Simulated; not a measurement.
**GaPtC4N4: one candidate of a structure search**

Where does this trial cell of GaPtC4N4 go when cell and atoms are let free?

Computed with an electronic-structure code (DFT PBE, scalar-relativistic, plane waves, PAW, unless a step's input says otherwise).

### 1 The system as given

Symmetry: P4/mmm, No. 123, tetragonal system. The conventional cell has a = 7.175 Å, b = 7.175 Å, c = 3.750 Å, α = 90.00°, β = 90.00°, γ = 90.00°. Ga (site symmetry 4/mmm) has 4 C at 1.90 Å as nearest neighbours. Around Pt (site symmetry 4/mmm) lie 4 N at 2.01 Å. C (site symmetry m2m) is surrounded by 1 N at 1.17 Å. N (site symmetry m2m) is surrounded by 1 C at 1.17 Å.

As a file:

```cif
data_structure
_symmetry_space_group_name_H-M 'P4/mmm'
_symmetry_Int_Tables_number 123
_cell_length_a 7.1750
_cell_length_b 7.1750
_cell_length_c 3.7496
_cell_angle_alpha 90.000
_cell_angle_beta 90.000
_cell_angle_gamma 90.000
_cell_volume 193.03
loop_
_atom_site_label
_atom_site_type_symbol
_atom_site_symmetry_multiplicity
_atom_site_Wyckoff_symbol
_atom_site_fract_x
_atom_site_fract_y
_atom_site_fract_z
_atom_site_occupancy
Ga1 Ga 1 a 0.00000 0.00000 0.00000 1
Pt1 Pt 1 c 0.50000 0.50000 0.00000 1
C1 C 4 j 0.18685 0.81315 0.00000 1
N1 N 4 j 0.30216 0.69784 0.00000 1
```

The cell is invented: stacked square cyanide-bridged sheets (P4/mmm, No. 123). Lengths come from tabulated atomic sizes and are only a guess.

### 2 Probe: one point on a coarse mesh

The input, input.yaml:

```yaml
crystal:
  lattice:
    - [7.17501251, 0.0, 0.0]
    - [0.0, 7.17501251, 0.0]
    - [0.0, 0.0, 3.74963793]
  atoms:
    - { symbol: Ga, position: [0.0, 0.0, 0.0] }
    - { symbol: Pt, position: [0.5, 0.5, 0.0] }
    - { symbol: C, position: [0.18685326, 0.81314674, 0.0] }
    - { symbol: C, position: [0.81314674, 0.18685326, 0.0] }
    - { symbol: C, position: [0.18685326, 0.18685326, 0.0] }
    - { symbol: C, position: [0.81314674, 0.81314674, 0.0] }
    - { symbol: "N", position: [0.30215827, 0.69784173, 0.0] }
    - { symbol: "N", position: [0.69784173, 0.30215827, 0.0] }
    - { symbol: "N", position: [0.30215827, 0.30215827, 0.0] }
    - { symbol: "N", position: [0.69784173, 0.69784173, 0.0] }
basis:
  ecutwfc: 420
kpoints:
  mp_grid: { grid: [4, 4, 4] }
hamiltonian:
  xc: pbe
scf:
  occupations: { method: gaussian, width: 0.1 }
  lower_state_search: "off"
output:
  forces: true
  stress: true
  eigenvalues: true
```

The run is started by

```sh
$ dft run input.yaml --threads 1 --pin off --max-ram 2560MiB --backend cpu --events-out ev --progress --plain --runs-dir out
```

Log, shortened:

```text
[...]
SCF converged after 9 iterations
Free energy (F): -18839.747166 eV
[...]
E sigma→0 (E₀):  -18839.740956 eV
Entropy (-TS):   -0.012419 eV (-1.242 meV/atom)
Fermi energy:    3.294991 eV
[...]
--- Forces (eV/Å), atoms counted from 1 ---
  atom   1  Ga     0.00000000     0.00000000     0.00000000
  atom   2  Pt    -0.00000000    -0.00000000    -0.00000000
  atom   3  C      1.85770957    -1.85770957    -0.00000000
  atom   4  C     -1.85770957     1.85770957     0.00000000
  atom   5  C      1.85770957     1.85770957     0.00000000
  atom   6  C     -1.85770957    -1.85770957    -0.00000000
  atom   7  N      0.62760684    -0.62760684     0.00000000
  atom   8  N     -0.62760684     0.62760684    -0.00000000
[...]
--- Stress (GPa, compression-positive) ---
        3.804059       0.000000       0.000000
        0.000000       3.804059       0.000000
        0.000000       0.000000      -0.604649
  P = ⅓ Tr σ = 2.3345 GPa (23.345 kbar)
--- Band table (eV; the first three rows and the last of 18) ---
[...]
```

It took 10 s on 1 thread of Arm Neoverse V1, shared host; peak memory 0.47 GiB.

Read-out: pressure 2.3 GPa, largest force 2.63 eV/Å, gap on this mesh none (metal). A guess like this is first relaxed loosely on the coarse mesh.

### 3 Spin check on a coarse mesh

Edit input.yaml of step 2 so:

```diff
@@ -7,3 +7,3 @@
     - { symbol: Ga, position: [0.0, 0.0, 0.0] }
-    - { symbol: Pt, position: [0.5, 0.5, 0.0] }
+    - { symbol: Pt, position: [0.5, 0.5, 0.0], spin: 1.0 }
     - { symbol: C, position: [0.18685326, 0.81314674, 0.0] }
@@ -29 +29,4 @@
   eigenvalues: true
+  populations: true
+magnetization:
+  spin_polarized: true
```

The run is started by

```sh
$ dft run input.yaml --threads 1 --pin off --max-ram 2560MiB --backend cpu --events-out ev --progress --plain --runs-dir out
```

Log, shortened:

```text
[...]
SCF converged after 22 iterations
Magnetization: 0.0001 μB (33.5000 up, 33.5000 down)
Absolute magnetization: 0.0001 μB (∫|ρ↑−ρ↓|, with the PAW one-centre terms)
Spin contamination: 0.0000 ħ² per cell (⟨S²⟩ above its minimum at these occupations)
[...]
Free energy (F): -18839.747166 eV
[...]
E sigma→0 (E₀):  -18839.740956 eV
Entropy (-TS):   -0.012419 eV (-1.242 meV/atom)
Fermi energy:    3.295011 eV
[...]
--- Löwdin populations: 10 sites ---
  site symbol       q [e]    m [muB]
     0     Ga     12.5920     0.0000
     1     Pt     17.1791     0.0000
     2      C      4.0037     0.0000
     3      C      4.0037     0.0000
     4      C      4.0037     0.0000
     5      C      4.0037     0.0000
     6      N      5.1790     0.0000
     7      N      5.1790     0.0000
     8      N      5.1790     0.0000
     9      N      5.1790     0.0000
  spilling = 0.007435 (of n_electrons = 67.000000)
```

Wall time 53 s (1 thread of Arm Neoverse V1, shared host); peak memory 0.58 GiB.

By site:

```tsv
atom	Löwdin electrons
Ga1	12.59
Pt2	17.18
C3	4.00
C4	4.00
C5	4.00
C6	4.00
N7	5.18
N8	5.18
N9	5.18
N10	5.18
```

The Löwdin counts miss 0.50 of the 67 electrons, which the atomic orbitals do not span, so they are no charges.

The same cell is solved with trial moments on Pt. The largest site moment that stays is 0.00 μB and the cell's total 0.00 μB. The workflow keeps spin only above 0.25 μB on a site, so the next run goes without spin.

(Part 1 of 4 ends here.)
